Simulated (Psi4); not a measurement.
# Si2H5OF (SMILES O[SiH](F)[SiH3]): HF/STO-3G, part 2 of 2

Psi4 1.11. Earlier steps stand in the parts before.

### 3 The distorted shape, same level

job.dat reads:

```
memory 2.2 GB

molecule mol {
  O     -0.505408    -0.768958     1.658927
  Si    -0.944408    -0.318758     0.148527
  F     -1.888508     0.975642     0.210227
  Si     1.022092     0.212942    -1.000873
  H     -1.163408    -1.163758     2.233827
  H     -1.777508    -1.373558    -0.489773
  H      0.685792     0.702442    -2.364373
  H      1.868792    -1.003358    -1.123073
  H      1.887800     1.425600    -0.163800
  symmetry c1
}

set puream true
set e_convergence 1e-09
set d_convergence 1e-08
set scf_type pk

gradient('hf/STO-3G')
print_variables()
```

Started as:

```console
$ psi4 job.dat job.out -n 1
```

job.out:

```text
Psi4 1.11 release

gradient() will perform analytic gradient computation.

   => Loading Basis Set <=

    Name: STO-3G
    Role: ORBITAL
    Keyword: BASIS

         ---------------------------------------------------------
                                   SCF
                              RHF Reference
                        1 Threads,   2098 MiB Core
         ---------------------------------------------------------

  ==> Geometry <==

    Molecular point group: c1
    Full point group: C1

    Geometry (in Angstrom), charge = 0, multiplicity = 1:

       Center              X                  Y                   Z               Mass
    ------------   -----------------  -----------------  -----------------  -----------------
         O           -0.085806252201    -0.788253776900     1.609334131418    15.994914619570
         SI          -0.524806252201    -0.338053776900     0.098934131418    27.976926534650
         F           -1.468906252201     0.956346223100     0.160634131418    18.998403162730
         SI           1.441693747799     0.193646223100    -1.050465868582    27.976926534650
         H           -0.743806252201    -1.183053776900     2.184234131418     1.007825032230
         H           -1.357906252201    -1.392853776900    -0.539365868582     1.007825032230
         H            1.105393747799     0.683146223100    -2.413965868582     1.007825032230
         H            2.288393747799    -1.022653776900    -1.172665868582     1.007825032230
         H            2.307401747799     1.406304223100    -0.213392868582     1.007825032230

  Running in c1 symmetry.

  Rotational constants: A =      0.20787  B =      0.09462  C =      0.07295 [cm^-1]
  Rotational constants: A =   6231.90053  B =   2836.65555  C =   2187.02362 [MHz]
  Nuclear repulsion =  226.960616980602964

  Charge       = 0
  Multiplicity = 1
  Electrons    = 50
  Nalpha       = 25
  Nbeta        = 25

  ==> Algorithm <==

  SCF Algorithm Type is PK.
  DIIS enabled.
  MOM disabled.
  Fractional occupation disabled.
  Guess Type is SAD.
  Energy threshold   = 1.00e-09
  Density threshold  = 1.00e-08
  Integral threshold = 1.00e-12

  ==> Primary Basis <==

  Basis Set: STO-3G
    Blend: STO-3G
    Number of shells: 21
    Number of basis functions: 33
    Number of Cartesian functions: 33
    Spherical Harmonics?: true
    Max angular momentum: 1

  ==> Integral Setup <==

  Using in-core PK algorithm.
   Calculation information:
      Number of atoms:                   9
      Number of AO shells:              21
      Number of primitives:             63
      Number of atomic orbitals:        33
      Number of basis functions:        33

      Integral cutoff                 1.00e-12
      Number of threads:                 1

  Performing in-core PK
  Using 315282 doubles for integral storage.
  We computed 23267 shell quartets total.
  Whereas there are 26796 unique shell quartets.

  ==> DiskJK: Disk-Based J/K Matrices <==

    J tasked:                  Yes
    K tasked:                  Yes
    wK tasked:                  No
    Memory [MiB]:             1573
    Schwarz Cutoff:          1E-12

  Minimum eigenvalue in the overlap matrix is 3.1246439843E-01.
  Reciprocal condition number of the overlap matrix is 1.6057721558E-01.
    Using symmetric orthogonalization.

  ==> Pre-Iterations <==

  SCF Guess: Superposition of Atomic Densities via on-the-fly atomic UHF (no occupation information).

   -------------------------
    Irrep   Nso     Nmo
   -------------------------
     A         33      33
   -------------------------
    Total      33      33
   -------------------------

  ==> Iterations <==

                        Total Energy        Delta E     RMS |[F,P]|

   @RHF iter SAD:  -742.92645387116750   -7.42926e+02   0.00000e+00
   @RHF iter   1:  -745.90501120877866   -2.97856e+00   9.79844e-03 ADIIS/DIIS
   @RHF iter   2:  -745.99390484062451   -8.88936e-02   2.12770e-03 ADIIS/DIIS
   @RHF iter   3:  -745.99773334018630   -3.82850e-03   5.45965e-04 ADIIS/DIIS
   @RHF iter   4:  -745.99816593073956   -4.32591e-04   9.43781e-05 DIIS
   @RHF iter   5:  -745.99817959434267   -1.36636e-05   2.55611e-05 DIIS
   @RHF iter   6:  -745.99818079214583   -1.19780e-06   3.92679e-06 DIIS
   @RHF iter   7:  -745.99818081838316   -2.62373e-08   8.27594e-07 DIIS
   @RHF iter   8:  -745.99818081953185   -1.14869e-09   1.60409e-07 DIIS
   @RHF iter   9:  -745.99818081957881   -4.69527e-11   3.19970e-08 DIIS
   @RHF iter  10:  -745.99818081958142   -2.61480e-12   4.88058e-09 DIIS
  Energy and wave function converged.

  ==> Post-Iterations <==

    Orbital Energies [Eh]
    ---------------------

    Doubly Occupied:

       1A    -68.029264     2A    -67.961103     3A    -25.813844
       4A    -20.173647     5A     -6.012361     6A     -5.948818
       7A     -4.038005     8A     -4.037821     9A     -4.036534
      10A     -3.974425    11A     -3.973347    12A     -3.972731
      13A     -1.431652    14A     -1.241131    15A     -0.705221
      16A     -0.628467    17A     -0.560500    18A     -0.486974
      19A     -0.468622    20A     -0.429682    21A     -0.421932
      22A     -0.384437    23A     -0.372998    24A     -0.354277
      25A     -0.308469

    Virtual:

      26A      0.366934    27A      0.425567    28A      0.469153
      29A      0.502390    30A      0.546953    31A      0.592648
      32A      0.610498    33A      0.755918

    Final Occupation by Irrep:
              A
    DOCC [    25 ]
    NA   [    25 ]
    NB   [    25 ]

  @RHF Final Energy:  -745.99818081958142

   => Energetics <=

    Nuclear Repulsion Energy =            226.9606169806029641
    One-Electron Energy =               -1494.3850681648482350
    Two-Electron Energy =                 521.4262703646638784
    Total Energy =                       -745.9981808195814210

Computation Completed

Properties will be evaluated at   0.000000,   0.000000,   0.000000 [a0]

Properties computed using the SCF density matrix

 Multipole Moments:

 ------------------------------------------------------------------------------------
     Multipole            Electronic (a.u.)      Nuclear  (a.u.)        Total (a.u.)
 ------------------------------------------------------------------------------------

 L = 1.  Multiply by 2.5417464519 to convert [e a0] to [Debye]
 Dipole X            :         -4.9716279            4.7796756           -0.1919524
 Dipole Y            :          1.8770569           -2.3238545           -0.4467976
 Dipole Z            :          2.0317467           -2.1849400           -0.1531932
 Magnitude           :                                                    0.5098451

 ------------------------------------------------------------------------------------

	total time  =          0 seconds =       0.00 minutes

         ------------------------------------------------------------
                                   SCF GRAD
         ------------------------------------------------------------

  ==> Geometry <==

    Molecular point group: c1
    Full point group: C1

    Geometry (in Angstrom), charge = 0, multiplicity = 1:

       Center              X                  Y                   Z               Mass
    ------------   -----------------  -----------------  -----------------  -----------------
         O           -0.085806252201    -0.788253776900     1.609334131418    15.994914619570
         SI          -0.524806252201    -0.338053776900     0.098934131418    27.976926534650
         F           -1.468906252201     0.956346223100     0.160634131418    18.998403162730
         SI           1.441693747799     0.193646223100    -1.050465868582    27.976926534650
         H           -0.743806252201    -1.183053776900     2.184234131418     1.007825032230
         H           -1.357906252201    -1.392853776900    -0.539365868582     1.007825032230
         H            1.105393747799     0.683146223100    -2.413965868582     1.007825032230
         H            2.288393747799    -1.022653776900    -1.172665868582     1.007825032230
         H            2.307401747799     1.406304223100    -0.213392868582     1.007825032230

  Nuclear repulsion =  226.960616980602964

  ==> Basis Set <==

  Basis Set: STO-3G
    Blend: STO-3G
    Number of shells: 21
    Number of basis functions: 33
    Number of Cartesian functions: 33
    Spherical Harmonics?: true
    Max angular momentum: 1

  ==> DirectJKGrad: Integral-Direct SCF Gradients <==

    Gradient:                    1
    J tasked:                  Yes
    K tasked:                  Yes
    wK tasked:                  No
    Integrals threads:           1
    Schwarz Cutoff:          1E-12

  -Total Gradient:
     Atom            X                  Y                   Z
    ------   -----------------  -----------------  -----------------
       1       -0.034497246247    -0.008330088970    -0.006716254900
       2       -0.004866736012     0.019376678993     0.042305669964
       3        0.008442603202    -0.009949715551    -0.004950561955
       4       -0.034128942367    -0.044287863972    -0.031756428039
       5        0.025887030025     0.008731391849    -0.006445521070
       6       -0.018493726581    -0.019133240756    -0.011540699239
       7       -0.009451711697     0.009980919019    -0.029818561289
       8        0.016614327833    -0.028300917110    -0.001785725310
       9        0.050494401842     0.071912836499     0.050708081836

	total time  =          1 seconds =       0.02 minutes

  Variable Map:
  ----------------------------------------------------------------------------
  "CURRENT ENERGY"           =>    -745.998180819581
  "CURRENT REFERENCE ENERGY" =>    -745.998180819581
  "DD SOLVATION ENERGY"      =>       0.000000000000
  "HF KINETIC ENERGY"        =>     736.814184062574
  "HF POTENTIAL ENERGY"      =>   -1482.812364882155
  "HF TOTAL ENERGY"          =>    -745.998180819581
  "HF VIRIAL RATIO"          =>       2.012464467916
  "NUCLEAR REPULSION ENERGY" =>     226.960616980603
  "ONE-ELECTRON ENERGY"      =>   -1494.385068164848
  "PCM POLARIZATION ENERGY"  =>       0.000000000000
  "PE ENERGY"                =>       0.000000000000
  "SCF ITERATION ENERGY"     =>    -745.998180819581
  "SCF ITERATIONS"           =>      10.000000000000
  "SCF TOTAL ENERGY"         =>    -745.998180819581
  "TWO-ELECTRON ENERGY"      =>     521.426270364664

  Array Variable Map:
  ----------------------------------------------------------------------------
  "CURRENT DIPOLE"           =>      -0.191952364965 ... -0.153193229897 1 by 3
  "CURRENT GRADIENT"         =>      -0.034497246247 ... 0.050708081836 9 by 3
  "HF TOTAL GRADIENT"        =>      -0.034497246247 ... 0.050708081836 9 by 3
  "SCF DIPOLE"               =>      -0.191952364965 ... -0.153193229897 1 by 3
  "SCF TOTAL ENERGIES"       =>    -742.926453871167 ... -745.998180819581 1 by 11
  "SCF TOTAL GRADIENT"       =>      -0.034497246247 ... 0.050708081836 9 by 3

    Psi4 run time: 0:00:00.63
```

Wall time 1.3 s (1 thread of Intel Xeon 6975P-C (Granite Rapids), shared host); peak memory 0.18 GiB.

### 4 Results

This closing draws on all 2 parts.

Level: HF/STO-3G.

| quantity | value |
| --- | --- |
| first shape: total energy | -746.02860 Eh |
| first shape: dipole moment | 1.12 D |
| first shape: HOMO energy | -8.44 eV |
| first shape: LUMO energy | 10.59 eV |
| first shape: HOMO–LUMO gap | 19.03 eV |
| first shape: largest force on an atom | 2.481 eV/Å |
| distorted shape: total energy | -745.99818 Eh |
| distorted shape: dipole moment | 1.30 D |
| distorted shape: HOMO energy | -8.39 eV |
| distorted shape: LUMO energy | 9.98 eV |
| distorted shape: HOMO–LUMO gap | 18.38 eV |
| distorted shape: largest force on an atom | 5.217 eV/Å |
| energy change with the Si4–H9 bond stretched from 1.486 to 1.709 Å | 0.828 eV |

What this shows: With the Si4–H9 bond stretched from 1.486 to 1.709 Å the energy rises by 0.83 eV (79.9 kJ/mol). The first shape isn't relaxed at this level, so the change isn't measured from a minimum. The minimal basis adds a large error of its own. The largest force (first shape) is 2.48 eV/Å: the shape isn't a stationary point for this species at this level.
